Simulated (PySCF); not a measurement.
**Si2PNH8 (SMILES N[SiH]([SiH3])P): HF/aug-cc-pVDZ**

What is the vertical singlet–triplet gap of Si2PNH8 at HF/aug-cc-pVDZ? The job is set up through a Python script.

Program for the calculation: PySCF 2.14.0.

9 further runs of the same task are left out: 8 that didn't finish, 1 set aside as unsound or not needed.

## (1) Starting point

The species is Si2PNH8 (12 atoms), meant as a singlet with charge 0. SMILES: `N[SiH]([SiH3])P`. Geometry: relaxed at GFN2-xTB. This is one conformer, not always the lowest.

Bond lengths: N1–Si2 1.727 Å, Si2–Si3 2.322 Å, Si2–P4 2.250 Å, N1–H5 1.006 Å, N1–H6 1.008 Å, Si2–H7 1.485 Å, Si3–H8 1.466 Å, Si3–H9 1.466 Å, Si3–H10 1.466 Å, P4–H11 1.381 Å, P4–H12 1.381 Å. Some angles: N1–Si2–Si3 106.9°, N1–Si2–P4 102.6°, Si3–Si2–P4 117.6°, N1–Si2–H7 113.7°, Si3–Si2–H7 113.0°, P4–Si2–H7 102.8°, Si2–N1–H5 119.6°, Si2–N1–H6 119.3°, Si2–Si3–H8 113.7°, Si2–Si3–H9 111.4°.

## (2) The energy at HF/aug-cc-pVDZ

The input, calc.py:

```python
from pyscf import gto

mol = gto.Mole()
mol.atom = '''
N     -1.053600     1.310500     0.842550
Si     0.365570     0.431390     0.400670
Si     0.073400    -0.263630    -1.795510
P      0.475090    -1.155920     1.991800
H     -1.327650     2.116010     0.305060
H     -1.256750     1.460470     1.818710
H      1.625110     1.189830     0.605970
H     -1.076020    -1.154030    -1.984950
H     -0.125500     0.876620    -2.695290
H      1.241450    -0.994050    -2.297200
H      1.522500    -1.827730     1.392180
H     -0.463610    -1.989460     1.416010
'''
mol.spin = 0
mol.basis = 'aug-cc-pvdz'
mol.verbose = 3
mol.max_memory = 40
mol.build()

myscf = mol.RHF()
myscf.max_cycle = 60
myscf.direct_scf_tol = 1e-10
myscf.conv_tol = 1e-08
myscf.kernel()

e_final = myscf.e_tot
print(f'total energy: {e_final:.8f} hartree')
```

The run is started by

```console
OMP_NUM_THREADS=1 python calc.py
```

The log of the run:

```text
converged SCF energy = -977.738386744609
total energy: -977.73838674 hartree
```

Run time: 62 s. Hardware: 1 thread of Arm Neoverse V1, shared host; peak memory 0.12 GiB.

## (3) The triplet

The input, input.py:

```python
from pyscf import gto, scf

mol = gto.Mole()
mol.atom = '''
N     -1.991015     2.476486     1.592189
Si     0.690827     0.815209     0.757157
Si     0.138706    -0.498188    -3.393022
P      0.897790    -2.184372     3.763956
H     -2.508895     3.998679     0.576480
H     -2.374913     2.759888     3.436864
H      3.071013     2.248453     1.145117
H     -2.033383    -2.180801    -3.751012
H     -0.237161     1.656572    -5.093360
H      2.346000    -1.878482    -4.341079
H      2.877108    -3.453909     2.630839
H     -0.876096    -3.759535     2.675871
'''
mol.charge = 0
mol.unit = 'bohr'
mol.spin = 2
mol.max_memory = 40
mol.verbose = 4
mol.basis = 'aug-cc-pvdz'
mol.build()

mf = scf.UHF(mol)
mf.direct_scf_tol = 1e-10
mf.conv_tol = 1e-08
mf.max_cycle = 60
mf.kernel()

e_tot = mf.e_tot
print('E(%s) = %.9f' % ('HF', e_tot))
```

The run is started by

```console
OMP_NUM_THREADS=1 python input.py
```

The log of the run:

```text
PySCF version 2.14.0

[... 47 lines left out ...]
WARN: HOMO 0.0217685086138037 >= LUMO -0.256783680186603
[... 5 lines left out ...]
WARN: HOMO -0.102755976444486 >= LUMO -0.228730059188894
[... 5 lines left out ...]
WARN: HOMO -0.0968456216909837 >= LUMO -0.160243120693642
[... 5 lines left out ...]
WARN: HOMO -0.0990032349994538 >= LUMO -0.13878410697155
[... 5 lines left out ...]
WARN: HOMO -0.102952059553595 >= LUMO -0.130798596189809
[... 5 lines left out ...]
WARN: HOMO -0.104979037280234 >= LUMO -0.121094227643785
[... 5 lines left out ...]
WARN: HOMO -0.108976808453227 >= LUMO -0.109802538130088
[... 70 lines left out ...]
converged SCF energy = -977.548191201864  <S^2> = 2.021128  2S+1 = 3.0140524
E(HF) = -977.548191202
```

Run time: 2.6 min. Hardware: 1 thread of Arm Neoverse V1, shared host; peak memory 0.12 GiB.

## (4) Summary of results

Level: HF/aug-cc-pVDZ.

| quantity | value |
| --- | --- |
| singlet: total energy | -977.73839 Eh |
| singlet: dipole moment | 1.09 D |
| singlet: HOMO energy | -9.67 eV |
| singlet: LUMO energy | 0.93 eV |
| singlet: HOMO–LUMO gap | 10.60 eV |
| triplet: total energy | -977.54819 Eh |
| triplet: dipole moment | 1.72 D |
| triplet: HOMO energy (highest over α and β) | -3.98 eV |
| triplet: LUMO energy (lowest over α and β) | -1.34 eV |
| triplet: ⟨S²⟩ | 2.021 |
| vertical energy of the triplet above the singlet | 5.175 eV |

At this shape the triplet lies 5.18 eV (119 kcal/mol) above the singlet. Mulliken charges (singlet) run from -0.88 on P4 to +1.05 on Si2; in a basis this large or diffuse they mean little. Mulliken charges (triplet) run from -0.82 on P4 to +0.93 on Si2; in a basis this large or diffuse they mean little.
